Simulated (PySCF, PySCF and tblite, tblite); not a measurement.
# C₆H₁₂O: conformers and averaged spectra, part 2 of 4

PySCF and tblite. Atoms count from 0.

### Step 10. Shieldings, conformer 2: PBE0/pcSseg-1

What the job is given:

```
{"job": {"xc": "PBE0", "basis": "pcSseg-1", "kind": "nmr", "pop": false}, "charge": 0, "multiplicity": 1}
O      2.532859     0.618126    -0.160743
C      1.226600     0.202102    -0.474156
C      0.444963     1.428507    -0.913830
C     -1.006333     1.087907    -1.231753
C     -1.689656     0.398546    -0.054899
C     -0.908459    -0.832155     0.394872
C      0.542503    -0.480697     0.705844
H      3.027944    -0.153533     0.133342
H      1.240452    -0.515005    -1.324992
H      0.949901     1.885001    -1.779593
H      0.493131     2.167258    -0.094327
H     -1.041186     0.420577    -2.112126
H     -1.555005     1.999752    -1.516570
H     -1.761950     1.108712     0.788617
H     -2.723399     0.121932    -0.318143
H     -1.385388    -1.295026     1.273591
H     -0.936031    -1.592302    -0.407109
H      0.592096     0.209457     1.566715
H      1.107583    -1.385792     0.991765
```

The program printed:

```text
coarse grid: 15048 points
cycle   1  E = -310.5461436961  dE =  7.832e-01  |g| = 6.641e-01  |ddm| = 3.695e+00
cycle   2  E = -310.4889473427  dE =  5.720e-02  |g| = 8.808e-01  |ddm| = 1.433e+00
cycle   3  E = -310.6371655611  dE = -1.482e-01  |g| = 6.156e-02  |ddm| = 8.927e-01
cycle   4  E = -310.6376589127  dE = -4.934e-04  |g| = 3.490e-02  |ddm| = 7.152e-02
cycle   5  E = -310.6379292794  dE = -2.704e-04  |g| = 6.385e-03  |ddm| = 3.590e-02
cycle   6  E = -310.6379379762  dE = -8.697e-06  |g| = 1.041e-03  |ddm| = 7.107e-03
final grid: 142920 points
cycle   7  E = -310.6914782306  dE = -3.741e-05  |g| = 1.070e-02  |ddm| = 3.059e-02
cycle   8  E = -310.6914532270  dE =  2.500e-05  |g| = 1.537e-02  |ddm| = 2.139e-02
cycle   9  E = -310.6915039834  dE = -5.076e-05  |g| = 8.521e-04  |ddm| = 1.292e-02
cycle  10  E = -310.6915041187  dE = -1.353e-07  |g| = 2.722e-04  |ddm| = 9.927e-04
cycle  11  E = -310.6915041325  dE = -1.374e-08  |g| = 4.528e-05  |ddm| = 2.547e-04
cycle  12  E = -310.6915041329  dE = -4.288e-10  |g| = 6.136e-06  |ddm| = 5.517e-05
converged SCF energy = -310.6915041329

GIAO shielding tensors (ppm)
atom      isotropic    diamagn.    paramagn.     s11        s22        s33       span
  0 O      264.721     386.612    -121.891    221.592    262.503    310.067     88.475
  1 C      112.779     244.664    -131.885     92.731     98.151    147.455     54.725
  2 C      148.750     246.236     -97.486    139.453    148.033    158.765     19.312
  3 C      157.632     246.642     -89.010    153.089    154.379    165.428     12.340
  4 C      156.858     246.357     -89.499    152.762    157.279    160.533      7.770
  5 C      157.798     246.842     -89.044    152.335    154.226    166.833     14.498
  6 C      144.452     247.957    -103.505    133.943    140.374    159.038     25.096
  7 H       31.132      31.411      -0.279     22.303     27.960     43.134     20.831
  8 H       27.983      31.257      -3.274     24.044     28.910     30.995      6.952
  9 H       29.350      29.025       0.325     24.763     27.966     35.320     10.556
 10 H       30.197      30.087       0.110     27.041     28.780     34.769      7.727
 11 H       30.132      29.913       0.219     26.270     28.160     35.966      9.695
 12 H       29.638      28.447       1.191     24.519     27.530     36.864     12.346
 13 H       30.279      30.046       0.233     26.599     28.079     36.158      9.558
 14 H       29.825      28.977       0.847     25.084     27.589     36.801     11.718
 15 H       29.683      29.764      -0.080     24.561     27.611     36.878     12.317
 16 H       30.123      30.783      -0.660     26.263     28.239     35.866      9.603
 17 H       30.173      31.143      -0.970     27.281     28.822     34.416      7.135
 18 H       29.793      31.332      -1.539     25.517     28.626     35.235      9.718
```

Wall time 16 s (1 thread of AMD EPYC 9B14, shared host); peak memory 1 GiB.

In short: HOMO -7.59 eV, LUMO 1.35 eV; dipole 1.59 D.

### Step 11. Single-point energy, conformer 2: PBE0/def2-TZVP

The job, as its differences from that of step 10:

```diff
@@ -1,2 +1,2 @@
-{"job": {"xc": "PBE0", "basis": "pcSseg-1", "kind": "nmr", "pop": false}, "charge": 0, "multiplicity": 1}
+{"job": {"xc": "PBE0", "basis": "def2-TZVP", "kind": "sp"}, "charge": 0, "multiplicity": 1}
 O      2.532859     0.618126    -0.160743
```

The program printed:

```text
coarse grid: 15048 points
cycle   1  E = -310.7590832472  dE =  7.726e-01  |g| = 6.903e-01  |ddm| = 3.027e+00
cycle   2  E = -310.6775898301  dE =  8.149e-02  |g| = 9.673e-01  |ddm| = 3.117e+00
cycle   3  E = -310.8570801209  dE = -1.795e-01  |g| = 7.353e-02  |ddm| = 2.346e+00
cycle   4  E = -310.8577479625  dE = -6.678e-04  |g| = 4.366e-02  |ddm| = 1.073e-01
cycle   5  E = -310.8581644213  dE = -4.165e-04  |g| = 8.375e-03  |ddm| = 5.181e-02
cycle   6  E = -310.8581798059  dE = -1.538e-05  |g| = 1.588e-03  |ddm| = 9.523e-03
cycle   7  E = -310.8581803254  dE = -5.195e-07  |g| = 5.469e-04  |ddm| = 1.783e-03
final grid: 142920 points
cycle   8  E = -310.8433231098  dE = -9.445e-05  |g| = 9.621e-03  |ddm| = 1.126e-01
cycle   9  E = -310.8433025725  dE =  2.054e-05  |g| = 1.374e-02  |ddm| = 2.134e-02
cycle  10  E = -310.8433433554  dE = -4.078e-05  |g| = 1.008e-03  |ddm| = 1.363e-02
cycle  11  E = -310.8433435190  dE = -1.636e-07  |g| = 3.963e-04  |ddm| = 1.932e-03
cycle  12  E = -310.8433435490  dE = -2.999e-08  |g| = 8.794e-05  |ddm| = 6.176e-04
cycle  13  E = -310.8433435506  dE = -1.636e-09  |g| = 7.845e-06  |ddm| = 1.230e-04
cycle  14  E = -310.8433435506  dE = -1.262e-11  |g| = 2.853e-06  |ddm| = 1.728e-05
converged SCF energy = -310.8433435506
```

It took 18 s on 1 thread of AMD EPYC 9B14, shared host; peak memory 1.1 GiB.

Key values: HOMO -7.61 eV, LUMO 1.06 eV; dipole 1.56 D.

### Step 12. Shieldings, conformer 3: PBE0/pcSseg-1

What the job is given:

```
{"job": {"xc": "PBE0", "basis": "pcSseg-1", "kind": "nmr", "pop": false}, "charge": 0, "multiplicity": 1}
O     -2.117463     0.453704     0.445027
C     -1.259949     0.154713    -0.634610
C     -0.635390    -1.233912    -0.488274
C      0.382492    -1.279960     0.648269
C      1.457912    -0.210955     0.477633
C      0.842658     1.177870     0.332868
C     -0.176075     1.220874    -0.803031
H     -1.591757     0.457583     1.251182
H     -1.911474     0.162475    -1.523366
H     -0.136054    -1.501293    -1.436188
H     -1.438210    -1.970524    -0.327018
H      0.835890    -2.281904     0.714571
H     -0.136023    -1.127412     1.613949
H      2.164716    -0.234647     1.322794
H      2.048333    -0.437865    -0.428415
H      0.348859     1.461032     1.281882
H      1.625697     1.936085     0.172482
H     -0.655867     2.210433    -0.863452
H      0.341902     1.052951    -1.763767
```

The program printed:

```text
coarse grid: 15048 points
cycle   1  E = -310.5429789810  dE =  7.725e-01  |g| = 6.655e-01  |ddm| = 3.693e+00
cycle   2  E = -310.4832718410  dE =  5.971e-02  |g| = 8.908e-01  |ddm| = 1.343e+00
cycle   3  E = -310.6340592915  dE = -1.508e-01  |g| = 7.478e-02  |ddm| = 8.465e-01
cycle   4  E = -310.6349412740  dE = -8.820e-04  |g| = 3.363e-02  |ddm| = 8.103e-02
cycle   5  E = -310.6351873103  dE = -2.460e-04  |g| = 8.583e-03  |ddm| = 3.617e-02
cycle   6  E = -310.6352029680  dE = -1.566e-05  |g| = 1.311e-03  |ddm| = 9.521e-03
cycle   7  E = -310.6352033441  dE = -3.761e-07  |g| = 3.639e-04  |ddm| = 1.524e-03
final grid: 142920 points
cycle   8  E = -310.6903433122  dE = -6.596e-05  |g| = 1.058e-02  |ddm| = 4.016e-02
cycle   9  E = -310.6903206100  dE =  2.270e-05  |g| = 1.493e-02  |ddm| = 2.122e-02
cycle  10  E = -310.6903689169  dE = -4.831e-05  |g| = 1.010e-03  |ddm| = 1.246e-02
cycle  11  E = -310.6903690955  dE = -1.786e-07  |g| = 3.430e-04  |ddm| = 1.109e-03
cycle  12  E = -310.6903691174  dE = -2.188e-08  |g| = 7.821e-05  |ddm| = 3.345e-04
cycle  13  E = -310.6903691186  dE = -1.252e-09  |g| = 8.533e-06  |ddm| = 9.340e-05
cycle  14  E = -310.6903691186  dE = -1.330e-11  |g| = 2.485e-06  |ddm| = 1.417e-05
converged SCF energy = -310.6903691186

GIAO shielding tensors (ppm)
atom      isotropic    diamagn.    paramagn.     s11        s22        s33       span
  0 O      285.043     391.410    -106.367    252.732    292.521    309.875     57.142
  1 C      118.463     244.481    -126.019     95.370    106.533    153.485     58.115
  2 C      149.753     247.115     -97.362    139.110    150.364    159.786     20.677
  3 C      162.318     246.841     -84.523    150.678    159.706    176.570     25.892
  4 C      156.402     246.302     -89.900    152.952    156.596    159.659      6.707
  5 C      162.314     246.844     -84.530    150.687    159.706    176.549     25.863
  6 C      149.748     247.106     -97.358    139.118    150.343    159.782     20.663
  7 H       30.238      33.695      -3.457     21.782     29.397     39.536     17.755
  8 H       27.671      30.041      -2.370     24.126     26.183     32.704      8.578
  9 H       30.005      30.663      -0.658     26.727     27.711     35.576      8.849
 10 H       29.573      29.597      -0.024     25.381     27.334     36.005     10.624
 11 H       29.849      29.208       0.641     24.792     27.441     37.314     12.522
 12 H       30.036      30.871      -0.835     26.671     28.488     34.948      8.277
 13 H       29.763      29.235       0.528     25.016     27.497     36.777     11.761
 14 H       30.190      30.059       0.131     26.344     28.243     35.982      9.638
 15 H       30.034      30.866      -0.832     26.670     28.483     34.949      8.279
 16 H       29.850      29.208       0.642     24.795     27.442     37.314     12.519
 17 H       29.573      29.595      -0.022     25.380     27.336     36.004     10.624
 18 H       30.005      30.660      -0.655     26.725     27.713     35.576      8.852
```

Run time: 17 s. Hardware: 1 thread of AMD EPYC 9B14, shared host; peak memory 1.3 GiB.

Key values: HOMO -7.55 eV, LUMO 1.09 eV; dipole 1.80 D.

### Step 13. Single-point energy, conformer 3: PBE0/def2-TZVP

The job, as its differences from that of step 12:

```diff
@@ -1,2 +1,2 @@
-{"job": {"xc": "PBE0", "basis": "pcSseg-1", "kind": "nmr", "pop": false}, "charge": 0, "multiplicity": 1}
+{"job": {"xc": "PBE0", "basis": "def2-TZVP", "kind": "sp"}, "charge": 0, "multiplicity": 1}
 O     -2.117463     0.453704     0.445027
```

The program printed:

```text
coarse grid: 15048 points
cycle   1  E = -310.7541466070  dE =  7.624e-01  |g| = 6.917e-01  |ddm| = 3.060e+00
cycle   2  E = -310.6731887976  dE =  8.096e-02  |g| = 9.692e-01  |ddm| = 1.845e+00
cycle   3  E = -310.8520196300  dE = -1.788e-01  |g| = 8.502e-02  |ddm| = 1.303e+00
cycle   4  E = -310.8531169060  dE = -1.097e-03  |g| = 4.064e-02  |ddm| = 9.776e-02
cycle   5  E = -310.8534669186  dE = -3.500e-04  |g| = 1.096e-02  |ddm| = 4.305e-02
cycle   6  E = -310.8534931659  dE = -2.625e-05  |g| = 1.713e-03  |ddm| = 1.353e-02
cycle   7  E = -310.8534937912  dE = -6.253e-07  |g| = 5.641e-04  |ddm| = 2.081e-03
final grid: 142920 points
cycle   8  E = -310.8411949731  dE = -1.364e-04  |g| = 9.946e-03  |ddm| = 1.689e-01
cycle   9  E = -310.8411765807  dE =  1.839e-05  |g| = 1.360e-02  |ddm| = 2.363e-02
cycle  10  E = -310.8412170680  dE = -4.049e-05  |g| = 1.306e-03  |ddm| = 1.183e-02
cycle  11  E = -310.8412173560  dE = -2.880e-07  |g| = 4.305e-04  |ddm| = 2.042e-03
cycle  12  E = -310.8412173891  dE = -3.307e-08  |g| = 1.399e-04  |ddm| = 5.792e-04
cycle  13  E = -310.8412173931  dE = -4.027e-09  |g| = 1.534e-05  |ddm| = 1.767e-04
cycle  14  E = -310.8412173932  dE = -5.116e-11  |g| = 4.477e-06  |ddm| = 4.107e-05
converged SCF energy = -310.8412173932
```

Wall time 18 s (1 thread of AMD EPYC 9B14, shared host); peak memory 1.1 GiB.

In short: HOMO -7.54 eV, LUMO 0.83 eV; dipole 1.80 D.

### Step 14. Shieldings, conformer 4: PBE0/pcSseg-1

What the job is given:

```
{"job": {"xc": "PBE0", "basis": "pcSseg-1", "kind": "nmr", "pop": false}, "charge": 0, "multiplicity": 1}
O      1.613958     0.688774    -1.143447
C      1.286697     0.388425     0.197616
C      0.849183    -1.068589     0.351682
C     -0.431461    -1.356748    -0.424672
C     -1.550049    -0.403613    -0.014277
C     -1.120148     1.052777    -0.164662
C      0.165951     1.335926     0.604955
H      2.273135     0.052722    -1.438977
H      2.162243     0.571505     0.853566
H      0.696840    -1.278395     1.425157
H      1.665897    -1.736632     0.023471
H     -0.738885    -2.404744    -0.278459
H     -0.228375    -1.232044    -1.501796
H     -2.457006    -0.599793    -0.609026
H     -1.822772    -0.597099     1.040005
H     -0.946402     1.273789    -1.230704
H     -1.921134     1.729210     0.174446
H      0.500588     2.371977     0.438782
H     -0.008065     1.221802     1.688876
```

The program printed:

```text
coarse grid: 15048 points
cycle   1  E = -310.5398763833  dE =  7.779e-01  |g| = 6.789e-01  |ddm| = 3.695e+00
cycle   2  E = -310.4627769560  dE =  7.710e-02  |g| = 9.423e-01  |ddm| = 1.406e+00
cycle   3  E = -310.6352443105  dE = -1.725e-01  |g| = 6.427e-02  |ddm| = 9.118e-01
cycle   4  E = -310.6358552533  dE = -6.109e-04  |g| = 3.201e-02  |ddm| = 7.498e-02
cycle   5  E = -310.6360759093  dE = -2.207e-04  |g| = 7.899e-03  |ddm| = 3.340e-02
cycle   6  E = -310.6360890117  dE = -1.310e-05  |g| = 1.363e-03  |ddm| = 8.076e-03
cycle   7  E = -310.6360894012  dE = -3.895e-07  |g| = 3.561e-04  |ddm| = 1.334e-03
final grid: 142920 points
cycle   8  E = -310.6911867117  dE = -4.505e-05  |g| = 1.041e-02  |ddm| = 3.091e-02
cycle   9  E = -310.6911656850  dE =  2.103e-05  |g| = 1.452e-02  |ddm| = 2.012e-02
cycle  10  E = -310.6912113157  dE = -4.563e-05  |g| = 7.920e-04  |ddm| = 1.181e-02
cycle  11  E = -310.6912114245  dE = -1.088e-07  |g| = 3.174e-04  |ddm| = 9.051e-04
cycle  12  E = -310.6912114437  dE = -1.915e-08  |g| = 5.999e-05  |ddm| = 3.060e-04
cycle  13  E = -310.6912114444  dE = -7.284e-10  |g| = 6.387e-06  |ddm| = 6.733e-05
converged SCF energy = -310.6912114444

GIAO shielding tensors (ppm)
atom      isotropic    diamagn.    paramagn.     s11        s22        s33       span
  0 O      274.976     389.771    -114.796    206.826    270.613    347.487    140.660
  1 C      117.220     243.476    -126.256     97.497    103.148    151.014     53.518
  2 C      146.673     247.636    -100.963    135.043    147.773    157.202     22.159
  3 C      162.405     245.709     -83.305    153.506    159.958    173.750     20.243
  4 C      155.579     245.818     -90.239    151.806    156.707    158.225      6.419
  5 C      162.499     245.184     -82.685    154.440    160.089    172.967     18.527
  6 C      150.817     246.013     -95.195    142.380    151.429    158.642     16.262
  7 H       31.604      32.276      -0.671     22.975     28.017     43.821     20.846
  8 H       27.413      30.101      -2.689     23.452     26.043     32.743      9.290
  9 H       29.904      30.816      -0.912     27.018     27.447     35.248      8.229
 10 H       29.944      30.750      -0.806     25.988     27.868     35.976      9.988
 11 H       30.044      29.247       0.797     24.899     27.872     37.360     12.461
 12 H       29.444      30.101      -0.657     25.911     28.160     34.260      8.349
 13 H       29.697      28.821       0.875     25.012     27.468     36.610     11.598
 14 H       30.167      29.853       0.314     26.279     28.339     35.884      9.605
 15 H       29.333      29.432      -0.099     25.810     27.939     34.249      8.439
 16 H       30.075      28.787       1.289     24.922     27.865     37.439     12.517
 17 H       29.437      28.970       0.467     25.273     27.238     35.799     10.526
 18 H       30.118      30.210      -0.093     26.852     27.811     35.689      8.836
```

Wall time 17 s (1 thread of AMD EPYC 9B14, shared host); peak memory 1 GiB.

In short: HOMO -7.58 eV, LUMO 1.14 eV; dipole 1.45 D.

### Step 15. Single-point energy, conformer 4: PBE0/def2-TZVP

The job, as its differences from that of step 14:

```diff
@@ -1,2 +1,2 @@
-{"job": {"xc": "PBE0", "basis": "pcSseg-1", "kind": "nmr", "pop": false}, "charge": 0, "multiplicity": 1}
+{"job": {"xc": "PBE0", "basis": "def2-TZVP", "kind": "sp"}, "charge": 0, "multiplicity": 1}
 O      1.613958     0.688774    -1.143447
```

The program printed:

```text
coarse grid: 15048 points
cycle   1  E = -310.7512053960  dE =  7.683e-01  |g| = 7.069e-01  |ddm| = 3.044e+00
cycle   2  E = -310.6442255731  dE =  1.070e-01  |g| = 1.038e+00  |ddm| = 2.384e+00
cycle   3  E = -310.8539904543  dE = -2.098e-01  |g| = 7.599e-02  |ddm| = 1.772e+00
cycle   4  E = -310.8548336097  dE = -8.432e-04  |g| = 3.971e-02  |ddm| = 9.723e-02
cycle   5  E = -310.8551668401  dE = -3.332e-04  |g| = 1.003e-02  |ddm| = 4.404e-02
cycle   6  E = -310.8551884514  dE = -2.161e-05  |g| = 1.844e-03  |ddm| = 1.072e-02
cycle   7  E = -310.8551891496  dE = -6.982e-07  |g| = 5.648e-04  |ddm| = 1.952e-03
final grid: 142920 points
cycle   8  E = -310.8421104894  dE = -1.029e-04  |g| = 9.845e-03  |ddm| = 1.133e-01
cycle   9  E = -310.8420925204  dE =  1.797e-05  |g| = 1.345e-02  |ddm| = 2.004e-02
cycle  10  E = -310.8421316905  dE = -3.917e-05  |g| = 1.041e-03  |ddm| = 1.171e-02
cycle  11  E = -310.8421318716  dE = -1.811e-07  |g| = 3.734e-04  |ddm| = 1.391e-03
cycle  12  E = -310.8421318975  dE = -2.586e-08  |g| = 1.174e-04  |ddm| = 5.317e-04
cycle  13  E = -310.8421319003  dE = -2.793e-09  |g| = 1.110e-05  |ddm| = 1.363e-04
cycle  14  E = -310.8421319003  dE = -2.137e-11  |g| = 4.974e-06  |ddm| = 1.817e-05
converged SCF energy = -310.8421319003
```

It took 17 s on 1 thread of AMD EPYC 9B14, shared host; peak memory 1.1 GiB.

This run: HOMO -7.58 eV, LUMO 0.85 eV; dipole 1.40 D.

(Part 2 of 4 ends here.)
